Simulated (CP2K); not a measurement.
**CH5Ge (SMILES [CH3][GeH2]) at UB3LYP/6-31G(d) (spherical functions)**

What is the vertical doublet–quartet gap of CH5Ge at UB3LYP/6-31G* (spherical functions)? 

The results are computed with CP2K 2026.2.

6 further runs of the same task are left out: 1 that didn't finish, 5 set aside as unsound or not needed. Runs told in other sessions of the task aren't counted.

### Step 1. The structure to begin with

CH5Ge has 7 atoms, charge 0, and is taken as a doublet. As SMILES, `[CH3][GeH2]`. The coordinates come from a PBE0-D4/def2-TZVP relaxation.

Bond lengths: C1–Ge2 1.960 Å, C1–H3 1.090 Å, C1–H4 1.090 Å, C1–H5 1.093 Å, Ge2–H6 1.546 Å, Ge2–H7 1.546 Å. Angles: C1–Ge2–H6 111.3°, C1–Ge2–H7 111.3°, Ge2–C1–H3 110.3°, Ge2–C1–H4 110.3°, Ge2–C1–H5 109.7°, H6–Ge2–H7 109.5°, H3–C1–H4 109.0°, H3–C1–H5 108.8°, H4–C1–H5 108.8°.

### Step 2. A single-point energy at UB3LYP/6-31G(d) (spherical functions)

File molecule.xyz:

```xyz
7

C     -0.247600    -0.809300    -0.206400
Ge     0.396000     0.824800     0.663000
H     -1.153200    -1.166400     0.283800
H      0.513100    -1.588100    -0.157000
H     -0.473200    -0.603400    -1.255600
H     -0.673100     1.940800     0.621200
H      1.699200     1.333700     0.005300
```

File job.inp:

```
&GLOBAL
   PROJECT_NAME job
   RUN_TYPE ENERGY
   PRINT_LEVEL MEDIUM
&END GLOBAL
&FORCE_EVAL
   METHOD QS
   &DFT
      BASIS_SET_FILE_NAME ./6_31gs.basis
      POTENTIAL_FILE_NAME POTENTIAL
      MULTIPLICITY 2
      UKS T
      # Quickstep
      &QS
         METHOD GAPW
         EPS_DEFAULT 1.0E-10
      &END QS
      &MGRID
         CUTOFF 280
         REL_CUTOFF 50
         NGRIDS 4
      &END MGRID
      # isolated system
      &POISSON
         PERIODIC NONE
         POISSON_SOLVER MULTIPOLE
      &END POISSON
      &SCF
         SCF_GUESS ATOMIC
         EPS_SCF 1.0E-06
         MAX_SCF 60
         ADDED_MOS 3
         &DIAGONALIZATION
            ALGORITHM STANDARD
         &END DIAGONALIZATION
         &MIXING
            METHOD DIRECT_P_MIXING
            ALPHA 0.4
         &END MIXING
      &END SCF
      &XC
         &XC_FUNCTIONAL
            &HYB_GGA_XC_B3LYP
            &END HYB_GGA_XC_B3LYP
         &END XC_FUNCTIONAL
         # exact exchange
         &HF
            FRACTION 0.2
            &SCREENING
               EPS_SCHWARZ 1.0E-10
            &END SCREENING
            &MEMORY
               MAX_MEMORY 1050
            &END MEMORY
         &END HF
      &END XC
      &PRINT
         &MOMENTS
            PERIODIC F
            REFERENCE COM
            MAX_MOMENT 1
         &END MOMENTS
         &MO ON
            ENERGIES T
            OCCUPATION_NUMBERS T
            NDIGITS 6
            &EACH
               QS_SCF 0
            &END EACH
            ADD_LAST NUMERIC
         &END MO
         &LOWDIN ON
         &END LOWDIN
         &HIRSHFELD OFF
         &END HIRSHFELD
      &END PRINT
   &END DFT
   # structure
   &SUBSYS
      &CELL
         ABC 9.9 10.5 8.9
         PERIODIC NONE
      &END CELL
      &TOPOLOGY
         COORD_FILE_NAME molecule.xyz
         COORD_FILE_FORMAT XYZ
         &CENTER_COORDINATES
         &END CENTER_COORDINATES
      &END TOPOLOGY
      &KIND C
         BASIS_SET 6-31Gs
         POTENTIAL ALL
         LEBEDEV_GRID 194
         RADIAL_GRID 100
      &END KIND
      &KIND Ge
         BASIS_SET 6-31Gs
         POTENTIAL ALL
         LEBEDEV_GRID 194
         RADIAL_GRID 100
      &END KIND
      &KIND H
         BASIS_SET 6-31Gs
         POTENTIAL ALL
         LEBEDEV_GRID 194
         RADIAL_GRID 100
      &END KIND
   &END SUBSYS
&END FORCE_EVAL
```

Launch:

```bash
OMP_NUM_THREADS=1 cp2k.psmp job.inp > job.out
```

What it wrote:

```text
CP2K| version string:                                       CP2K version 2026.2
[...]
 GLOBAL| Method name                                                        CP2K
[...]
 GLOBAL| Run type                                                         ENERGY
[...]
 DFT| Spin unrestricted (spin-polarized) Kohn-Sham calculation               UKS
 DFT| Multiplicity                                                             2
[...]
 DFT| Charge                                                                   0
[...]
 FUNCTIONAL| HYB_GGA_XC_B3LYP:
[...]
 QS| Method:                                                                GAPW
[...]
 QS| Density cutoff [a.u.]:                                                140.0
[...]
 QS| Relative density cutoff [a.u.]:                                        25.0
[...]
                             - Atoms:                                          7
[...]
                             - Spherical basis functions:                     56
[...]
 Number of electrons:                                                         22
[...]
     1 P_Mix/Diag. 0.40E+00    5.2     0.31329191     -2118.0071803115 -2.12E+03
[...]
    15 DIIS/Diag.  0.23E-06    2.0     0.00000015     -2117.8298382997 -3.64E-12
  *** SCF run converged in    15 steps ***
[...]
  Overlap energy of the core charge distribution:               0.00001157762723
  Self energy of the core charge distribution:               -571.10042525867834
  Core Hamiltonian energy:                                  -1708.48091228625162
  Hartree energy:                                             137.35013663347263
  Exchange-correlation energy:                                -14.28814733022332
  Hartree-Fock Exchange energy:                               -16.85877721200031
[...]
  Ideal and single determinant S**2 :                    0.750000       0.750963
[...]
                     Mulliken Population Analysis
 #  Atom  Element  Kind  Atomic population (alpha,beta) Net charge  Spin moment
       1     C        1         3.288645     3.258471    -0.547116     0.030174
       2     Ge       2        16.463323    15.569253    -0.032576     0.894070
       3     H        3         0.413287     0.414910     0.171803    -0.001623
       4     H        3         0.413073     0.414754     0.172173    -0.001682
       5     H        3         0.421606     0.399416     0.178978     0.022190
       6     H        3         0.500376     0.471642     0.027982     0.028734
       7     H        3         0.499691     0.471553     0.028755     0.028138
 # Total charge and spin       22.000000    21.000000     0.000000     1.000000
[...]
  Dipole moment [Debye]
    X= -0.3199723E+00 Y= -0.7378634E+00 Z= -0.5463089E+00  Total=      0.9722541
 ENERGY| Total FORCE_EVAL ( QS ) energy [hartree]          -2117.829838299737276
[...]
```

Run time: 34 s. Hardware: 1 thread of Arm Neoverse V2, shared host; peak memory 0.63 GiB.

### Step 3. The quartet, same level

File mol.inp:

```
&GLOBAL
 PROJECT_NAME mol
 RUN_TYPE ENERGY
 PRINT_LEVEL MEDIUM
&END GLOBAL

&FORCE_EVAL
 METHOD QS
 &DFT
  BASIS_SET_FILE_NAME ./6_31gs.basis
  POTENTIAL_FILE_NAME POTENTIAL
  CHARGE 0
  MULTIPLICITY 4
  LSD T
  &QS
   METHOD GAPW
   EPS_DEFAULT 1.0E-10
  &END QS
  &MGRID
   CUTOFF 280
   REL_CUTOFF 50
   NGRIDS 4
  &END MGRID
  &POISSON
   PERIODIC NONE
   POISSON_SOLVER MULTIPOLE
  &END POISSON
  &SCF
   SCF_GUESS ATOMIC
   EPS_SCF 1.0E-06
   MAX_SCF 60
   ADDED_MOS 3
   &DIAGONALIZATION
    ALGORITHM STANDARD
   &END DIAGONALIZATION
   &MIXING
    METHOD DIRECT_P_MIXING
    ALPHA 0.4
   &END MIXING
  &END SCF
  &XC
   &XC_FUNCTIONAL
    &HYB_GGA_XC_B3LYP
    &END HYB_GGA_XC_B3LYP
   &END XC_FUNCTIONAL
   &HF
    FRACTION 0.2
    &SCREENING
     EPS_SCHWARZ 1.0E-10
     SCREEN_ON_INITIAL_P F
    &END SCREENING
    &INTERACTION_POTENTIAL
     POTENTIAL_TYPE COULOMB
    &END INTERACTION_POTENTIAL
    &MEMORY
     MAX_MEMORY 1050
    &END MEMORY
   &END HF
  &END XC
  &PRINT
   &MOMENTS
    PERIODIC F
    REFERENCE COM
    MAX_MOMENT 1
   &END MOMENTS
   &MO ON
    ENERGIES T
    OCCUPATION_NUMBERS T
    NDIGITS 6
    &EACH
     QS_SCF 0
    &END EACH
    ADD_LAST NUMERIC
   &END MO
   &LOWDIN ON
   &END LOWDIN
   &HIRSHFELD OFF
   &END HIRSHFELD
   &MO_MOLDEN ON
    NDIGITS 8
   &END MO_MOLDEN
  &END PRINT
 &END DFT
 &SUBSYS
  &CELL
   ABC [angstrom] 9.9 10.5 8.9
   PERIODIC NONE
  &END CELL
  &COORD
   C     -0.247600    -0.809300    -0.206400
   Ge     0.396000     0.824800     0.663000
   H     -1.153200    -1.166400     0.283800
   H      0.513100    -1.588100    -0.157000
   H     -0.473200    -0.603400    -1.255600
   H     -0.673100     1.940800     0.621200
   H      1.699200     1.333700     0.005300
  &END COORD
  &TOPOLOGY
   &CENTER_COORDINATES
   &END CENTER_COORDINATES
  &END TOPOLOGY
  &KIND C
   BASIS_SET 6-31Gs
   POTENTIAL ALL
   LEBEDEV_GRID 194
   RADIAL_GRID 100
  &END KIND
  &KIND Ge
   BASIS_SET 6-31Gs
   POTENTIAL ALL
   LEBEDEV_GRID 194
   RADIAL_GRID 100
  &END KIND
  &KIND H
   BASIS_SET 6-31Gs
   POTENTIAL ALL
   LEBEDEV_GRID 194
   RADIAL_GRID 100
  &END KIND
 &END SUBSYS
&END FORCE_EVAL
```

Launch:

```bash
OMP_NUM_THREADS=1 cp2k.psmp -i mol.inp > mol.out 2>&1
```

What it wrote, shortened:

```text
CP2K| version string:                                       CP2K version 2026.2
[...]
 GLOBAL| Method name                                                        CP2K
[...]
 GLOBAL| Run type                                                         ENERGY
[...]
 DFT| Spin unrestricted (spin-polarized) Kohn-Sham calculation               UKS
 DFT| Multiplicity                                                             4
[...]
 DFT| Charge                                                                   0
[...]
 FUNCTIONAL| HYB_GGA_XC_B3LYP:
[...]
 QS| Method:                                                                GAPW
[...]
 QS| Density cutoff [a.u.]:                                                140.0
[...]
 QS| Relative density cutoff [a.u.]:                                        25.0
[...]
                             - Atoms:                                          7
[...]
                             - Spherical basis functions:                     56
[...]
 Number of electrons:                                                         23
[...]
     1 P_Mix/Diag. 0.40E+00    4.9     1.00699515     -2118.1352901083 -2.12E+03
[...]
    22 DIIS/Diag.  0.90E-07    1.9     0.00000021     -2117.5426598674 -1.36E-12
  *** SCF run converged in    22 steps ***
[...]
  Overlap energy of the core charge distribution:               0.00001157762723
  Self energy of the core charge distribution:               -571.10042525867834
  Core Hamiltonian energy:                                  -1708.38257303432920
  Hartree energy:                                             137.43127488077099
  Exchange-correlation energy:                                -14.23667091277168
  Hartree-Fock Exchange energy:                               -16.84504724074196
[...]
  Ideal and single determinant S**2 :                    3.750000       3.752927
[...]
                     Mulliken Population Analysis
 #  Atom  Element  Kind  Atomic population (alpha,beta) Net charge  Spin moment
       1     C        1         3.467741     2.857281    -0.325022     0.610460
       2     Ge       2        17.320883    15.235447    -0.556331     2.085436
[...]
  Dipole moment [Debye]
    X= -0.9337501E+00 Y= -0.2073094E+01 Z= -0.1665046E+01  Total=      2.8181530
 ENERGY| Total FORCE_EVAL ( QS ) energy [hartree]          -2117.542659867356178
[...]
```

Run time: 47 s. Hardware: 1 thread of Arm Neoverse V2, shared host; peak memory 0.63 GiB.

### Step 4. Outcome

At UB3LYP/6-31G* (spherical functions):

```
                                        quantity           value
                           doublet: total energy  -2117.82984 Eh
                          doublet: dipole moment          0.97 D
     doublet: HOMO energy (highest over α and β)        -5.47 eV
      doublet: LUMO energy (lowest over α and β)        -2.72 eV
                                   doublet: ⟨S²⟩           0.751
                           quartet: total energy  -2117.54266 Eh
                          quartet: dipole moment          2.82 D
     quartet: HOMO energy (highest over α and β)        -1.24 eV
                                   quartet: ⟨S²⟩           3.753
vertical energy of the quartet above the doublet        7.815 eV
```

**Reading.** At this shape the quartet lies 7.81 eV (180 kcal/mol) above the doublet.
